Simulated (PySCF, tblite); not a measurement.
# C₆H₅BrCl radical: geometry, infrared bands and EPR parameters

What infrared bands and EPR parameters should C₆H₅BrCl radical (`C#C[C@@H](Cl)[C](Br)C=C`) show?

Computed with tblite 0.8.0 and PySCF 2.14.0, with density-fitted response routines of our own, on a single molecule in the gas phase. Atoms are numbered from 0 throughout.

### Step 1. Starting geometry

13 atoms, charge 0, multiplicity 2; geometry from: force field or distance geometry start.

Bonds of the start (Å): C0–C1 1.21, C1–C2 1.47, C2–Cl3 1.79, C2–C4 1.47, C4–Br5 1.87, C4–C6 1.48, C6–C7 1.34, C0–H8 1.07, C2–H9 1.11, C6–H10 1.10, C7–H11 1.09, C7–H12 1.09.

### Step 2. Optimising the geometry with GFN2-xTB

The job: settings as JSON, then the geometry in Å.

```
{"job": {"kind": "relax", "xc": "GFN2-xTB", "basis": "xTB"}, "charge": 0, "multiplicity": 2}
C     -1.780700     1.159200     1.198000
C     -1.476900     0.156300     0.590200
C     -1.058400    -1.068800    -0.114400
Cl    -1.813100    -1.148600    -1.732600
C      0.411600    -1.124100    -0.186700
Br     1.321900    -1.857000     1.278300
C      1.066100    -0.000200    -0.889800
C      1.761200     0.968100    -0.277900
H     -2.061500     2.056800     1.713500
H     -1.414300    -1.905700     0.526800
H      0.968700     0.027700    -1.986700
H      2.180000     1.729000    -0.944000
H      1.890900     1.007700     0.807500
```

The run is started by

```console
> OMP_NUM_THREADS=1 python probes_run.py task.json out
```

This one command runs all jobs of the session in turn.

Output:

```text
step      E/eV     max force
  0    -649.07752    1.886
  1    -649.16094    1.988
  2    -649.15903    3.015
  3    -649.22586    0.494
  4    -649.23785    0.347
  5    -649.25835    0.468
  6    -649.27004    0.360
  7    -649.28084    0.224
  8    -649.28852    0.319
  9    -649.29788    0.344
 10    -649.30795    0.328
 11    -649.31915    0.359
 12    -649.33266    0.390
 13    -649.35251    0.412
 14    -649.37913    0.525
 15    -649.40680    0.482
 16    -649.43295    0.537
 17    -649.46097    0.555
 18    -649.48518    0.416
 19    -649.50277    0.453
 20    -649.51352    0.300
 21    -649.52374    0.283
 22    -649.53423    0.280
 23    -649.54567    0.282
 24    -649.55967    0.283
 25    -649.57485    0.265
 26    -649.58816    0.290
 27    -649.59959    0.268
 28    -649.61443    0.328
 29    -649.62909    0.320
 30    -649.63045    0.920
 31    -649.65228    0.282
 32    -649.65810    0.221
 33    -649.66340    0.239
 34    -649.66701    0.185
 35    -649.67200    0.204
 36    -649.67728    0.220
 37    -649.68126    0.187
 38    -649.68661    0.194
 39    -649.69273    0.213
 40    -649.69977    0.240
 41    -649.70587    0.240
 42    -649.71184    0.243
 43    -649.71817    0.279
 44    -649.72563    0.244
 45    -649.73181    0.197
 46    -649.73815    0.177
 47    -649.74495    0.194
 48    -649.75245    0.233
 49    -649.75604    0.351
 50    -649.75915    0.192
 51    -649.76104    0.131
 52    -649.76469    0.113
 53    -649.76552    0.113
 54    -649.76611    0.069
 55    -649.76654    0.055
 56    -649.76700    0.097
 57    -649.76758    0.119
 58    -649.76807    0.090
 59    -649.76852    0.088
 60    -649.76898    0.079
 61    -649.76951    0.090
 62    -649.77001    0.093
 63    -649.77046    0.056
 64    -649.77086    0.046
 65    -649.77117    0.036
 66    -649.77137    0.032
 67    -649.77152    0.030
 68    -649.77172    0.038
 69    -649.77203    0.047
 70    -649.77241    0.057
 71    -649.77279    0.056
 72    -649.77317    0.054
 73    -649.77370    0.083
 74    -649.77452    0.092
 75    -649.77568    0.086
 76    -649.77696    0.105
 77    -649.77837    0.142
 78    -649.78026    0.226
 79    -649.78337    0.294
 80    -649.78664    0.283
 81    -649.79084    0.229
 82    -649.79410    0.127
 83    -649.79610    0.143
 84    -649.79724    0.128
 85    -649.79907    0.166
 86    -649.80149    0.127
 87    -649.80255    0.087
 88    -649.80297    0.061
 89    -649.80344    0.064
 90    -649.80424    0.082
 91    -649.80507    0.088
 92    -649.80572    0.087
 93    -649.80612    0.071
 94    -649.80641    0.053
 95    -649.80662    0.045
 96    -649.80688    0.037
 97    -649.80716    0.056
 98    -649.80733    0.029
 99    -649.80742    0.026
100    -649.80749    0.023
101    -649.80757    0.029
102    -649.80772    0.039
103    -649.80785    0.036
104    -649.80796    0.026
105    -649.80801    0.012
106    -649.80803    0.017
107    -649.80804    0.013
108    -649.80805    0.007
```

Along the way: (not every step is listed) (the energy doesn't fall at every step)

```tsv
step	energy from step 0 (eV)	largest force (eV/Å)
0	0.0000	1.8863
1	-0.0834	1.9877
2	-0.0815	3.0151
3	-0.1483	0.4939
4	-0.1603	0.3467
5	-0.1808	0.4684
6	-0.1925	0.3602
7	-0.2033	0.2244
8	-0.2110	0.3190
17	-0.3834	0.5548
26	-0.5106	0.2896
35	-0.5945	0.2038
44	-0.6481	0.2442
53	-0.6880	0.1129
62	-0.6925	0.0928
71	-0.6953	0.0559
80	-0.7091	0.2835
89	-0.7259	0.0636
98	-0.7298	0.0295
103	-0.7303	0.0357
104	-0.7304	0.0260
105	-0.7305	0.0119
106	-0.7305	0.0173
107	-0.7305	0.0127
108	-0.7305	0.0067
```

Distances of close pairs at the start and the end, largest changes first:

```tsv
bond	before (Å)	after (Å)	change (Å)
C4–C6	1.478	1.395	-0.083
C2–Cl3	1.787	1.868	+0.080
C1–C2	1.474	1.440	-0.033
C0–H8	1.073	1.049	-0.023
C2–H9	1.113	1.092	-0.021
C7–H11	1.095	1.074	-0.021
C6–H10	1.102	1.083	-0.018
C7–H12	1.094	1.076	-0.017
```

The final coordinates are the input of the step that follows.

### Step 3. Vibrational analysis with GFN2-xTB

The job: settings as JSON, then the geometry in Å.

```
{"job": {"kind": "ir", "xc": "GFN2-xTB", "basis": "xTB"}, "charge": 0, "multiplicity": 2}
C     -2.456112     1.117847     0.788350
C     -1.794650     0.151025     0.540352
C     -1.006666    -1.009686     0.213452
Cl    -1.573795    -1.601492    -1.464870
C      0.439538    -0.735220     0.140934
Br     1.572989    -2.144476     0.667187
C      0.964330     0.445918    -0.383950
C      2.277112     0.746116    -0.535988
H     -3.038671     1.958167     1.023030
H     -1.242639    -1.842911     0.878645
H      0.217101     1.171640    -0.681610
H      2.584490     1.688004    -0.950641
H      3.052583     0.055555    -0.252619
```

Output:

```text
mode    cm-1     km/mol
  1      29.2      0.71
  2      90.6      0.37
  3     123.6      0.52
  4     134.1      0.47
  5     189.5      0.31
  6     216.5      2.27
  7     253.0      1.06
  8     360.4      6.93
  9     388.7      1.50
 10     404.5      1.97
 11     482.3      7.79
 12     552.4      4.11
 13     591.9      1.33
 14     623.8     14.84
 15     687.6     28.85
 16     724.4     12.00
 17     817.0     14.05
 18     913.3     11.99
 19     943.8     11.31
 20    1008.7      3.37
 21    1102.6     13.51
 22    1108.2     21.33
 23    1241.4      2.27
 24    1269.4     17.39
 25    1310.0     10.83
 26    1401.5     12.15
 27    1512.9      6.59
 28    2277.6      1.53
 29    2945.9      5.02
 30    3054.4      5.52
 31    3116.8     12.30
 32    3158.8     21.33
 33    3396.8     14.48
```

The strongest bands and the atoms that carry them (share of the mass-weighted mode):

```tsv
cm⁻¹	km/mol	atoms
624	14.8	H8 57 %, C2 14 %, C0 10 %
688	28.9	H8 67 %, C2 16 %
817	14.1	H11 42 %, H12 26 %, C7 24 %
1103	13.5	H9 29 %, C4 23 %, C6 15 %
1108	21.3	H9 89 %
1269	17.4	H9 38 %, H10 27 %, C2 20 %, C4 11 %
3159	21.3	H11 71 %, H12 19 %
3397	14.5	H8 86 %, C0 13 %
```

### Step 4. EPR parameters: B3LYP/def2-TZVP-core+pcH-1

Settings changed since step 3:

```diff
@@ -1,2 +1,2 @@
-{"job": {"kind": "ir", "xc": "GFN2-xTB", "basis": "xTB"}, "charge": 0, "multiplicity": 2}
+{"job": {"kind": "epr", "basis": "pcH-1"}, "charge": 0, "multiplicity": 2}
 C     -2.456112     1.117847     0.788350
```

Method: UKS B3LYP, def2-TZVP-core on Br, pcH-1 on C Cl H, non-relativistic, mean-field spin-orbit, GIAO.

Output:

```text
UKS, coarse grid
  cycle   1  E = -3265.83384481  |g| = 1.61e+00
  cycle   2  E = -3265.74052802  |g| = 7.89e-01
  cycle   3  E = -3265.68042362  |g| = 7.12e-01
  cycle   4  E = -3265.90649870  |g| = 2.50e-01
  cycle   5  E = -3265.93307213  |g| = 5.57e-02
  cycle   6  E = -3265.93437735  |g| = 2.86e-02
  cycle   7  E = -3265.93478861  |g| = 9.69e-03
  cycle   8  E = -3265.93485240  |g| = 3.89e-03
  cycle   9  E = -3265.93487123  |g| = 1.62e-03
  cycle  10  E = -3265.93487439  |g| = 3.70e-04
UKS, final grid
  cycle   1  E = -3265.93485900  |g| = 3.89e-04
  cycle   2  E = -3265.93485897  |g| = 4.90e-04
  cycle   3  E = -3265.93485908  |g| = 7.29e-05
  cycle   4  E = -3265.93485908  |g| = 6.33e-05
  cycle   5  E = -3265.93485909  |g| = 2.98e-05
E = -3265.93485909 Eh   <S^2> = 0.7743 (exact 0.7500)
g shifts (ppm)      1          2          3
  rmc          -179       -179       -179
  gc            -13         30         34
  oz_so       -1993       8779      15092
  total       -2184       8630      14947
hyperfine (MHz)  atom isotope    a_iso     a_fc   dipolar eigenvalues
    0   13C       1.56       1.54     -2.05     -0.56      2.61
    1   13C      11.17      11.19     -1.51     -0.52      2.03
    2   13C     -10.49     -10.42     -2.13     -0.22      2.35
    3  35Cl      25.05      24.36    -19.62    -17.83     37.45
    4   13C      77.41      75.47    -55.35    -53.91    109.26
    5  79Br       6.90      11.31    -88.32    -39.45    127.77
    6   13C     -43.92     -43.99    -27.39     10.68     16.71
    7   13C      44.40      44.55    -42.51    -40.84     83.35
    8    1H      -0.88      -0.88     -1.15     -0.37      1.52
    9    1H       8.01       7.99     -4.06     -2.26      6.32
   10    1H      11.00      10.99     -4.80     -1.88      6.68
   11    1H     -35.07     -35.05    -20.65     -0.63     21.28
   12    1H     -34.02     -34.02    -17.33     -1.51     18.84
```

Run time: 3.8 min. Hardware: 1 thread of Arm Neoverse V2, shared host; peak memory 1.4 GiB.

Principal g values 2.00013, 2.01095, 2.01727; g(iso) = 2.00945, against 2.00232 for a free electron.

Hyperfine couplings, nucleus by nucleus at this fixed geometry (no averaging over rotations):

```tsv
nuclei	isotope	a(iso) (MHz)	a(iso) (G, at g = 2.0023)	largest dipolar term (MHz)
C4	13C	77.4	27.6	109.3
C7	13C	44.4	15.8	83.4
C6	13C	-43.9	-15.7	-27.4
H11	1H	-35.1	-12.5	21.3
H12	1H	-34.0	-12.1	18.8
Cl3	35Cl	25.1	8.9	37.4
C1	13C	11.2	4.0	2.0
H10	1H	11.0	3.9	6.7
C2	13C	-10.5	-3.7	2.3
H9	1H	8.0	2.9	6.3
Br5	79Br	6.9	2.5	127.8
C0	13C	1.6	0.6	2.6
H8	1H	-0.9	-0.3	1.5
```

Mulliken spin populations:

C0 0.01; C1 0.00; C2 -0.04; Cl3 0.09; C4 0.61; Br5 0.04; C6 -0.24; C7 0.56; H8 0.00; H9 0.00; H10 0.01; H11 -0.03; H12 -0.02

In first order the couplings over 0.8 MHz of 1H, 35Cl, 79Br give 512 distinct lines over 66.0 G.

The fields below are evaluated on a grid from the run's orbitals.

ELF in a plane through or near 6 of the atoms.

Ten even steps from ' ' (0.00) to '@' (1.00):
```
                                                        
                                                        
                                                        
                                        ..::..          
          ..====--                  ..==@@@@@@**        
          ==%%%%##::            ..--==##@@@@@@@@::      
          ++%%@@%%++....--==    --****##@@@@@@%%::      
          ::**####**++==****..  ==##**----%%%%==        
        ::++####::**@@++++==    **##%%++++**++--        
      ..##@@@@@@****##++##++....++::--##%%##++--..      
      ..%%@@@@@@**..::####++++==##%%==******==::        
        ==####==..  ..++..--%%**--##**==----::          
              ..==**++####++****##%%**                  
            --**%%##----##--..**@@@@@@--                
          ..++##%%**::::**++  ::@@@@@@==                
            ==**%%%%****%%##..  ==##++                  
            ..::++##%%%%%%**..                          
                ..==++****==..                          
                      ....                              
                                                        
```
The map spans 11.5 Å across and 9.6 Å up, centred on the molecule. Atoms in the plane (x, y in Å): C0 (2.6, 1.1), C1 (1.9, 0.2), C4 (-0.4, -0.8), H8 (3.2, 2.0), H9 (1.4, -1.9), H12 (-3.0, 0.0).

On the surface of density 0.002 e/bohr³ the electrostatic potential runs from -0.76 V near Cl3 to 1.61 V near H8.

The spin density lies nearest to C4 36 %; C7 27 %; C6 9 % (beta excess); Br5 7 %.

### Step 5. Summary of results

```
                                                                  quantity                value
                                 strongest single infrared mode (GFN2-xTB)  688 cm⁻¹, 29 km/mol
                                              zero-point energy (GFN2-xTB)        52.1 kcal/mol
                                                            g(iso) (B3LYP)              2.00945
                                                                      ⟨S²⟩   0.774 (exact 0.75)
                                                            largest a(iso)  13C on C4, 77.4 MHz
potential on the surface of density 0.002 e/bohr³, 1st and 99th percentile   -0.76 V and 1.61 V
```

In words: The optimisation took 108 steps and gained 0.731 eV; among the close pairs (by a distance rule), C4–C6 changed most, from 1.478 to 1.395 Å. No mode is imaginary among the 33: a minimum at this level. The strongest single mode, at 688 cm⁻¹, moves mainly H8. GFN2-xTB is a fitted tight-binding method: band positions and strengths are rough. Its intensities can rank the bands wrongly. The largest spin populations lie on C4 (0.61 e), C7 (0.56 e). The isotropic g lies 7.1 ppt above the free-electron value. The hyperfine terms hold no scalar relativity, which the heavier nuclei need. These values are for one conformer; the search (at its own cheap level) found 2 more, at 0.00, 0.76 kcal/mol (those within 0.05 may be mirror or relabelled copies), and measured spectra average over such forms.
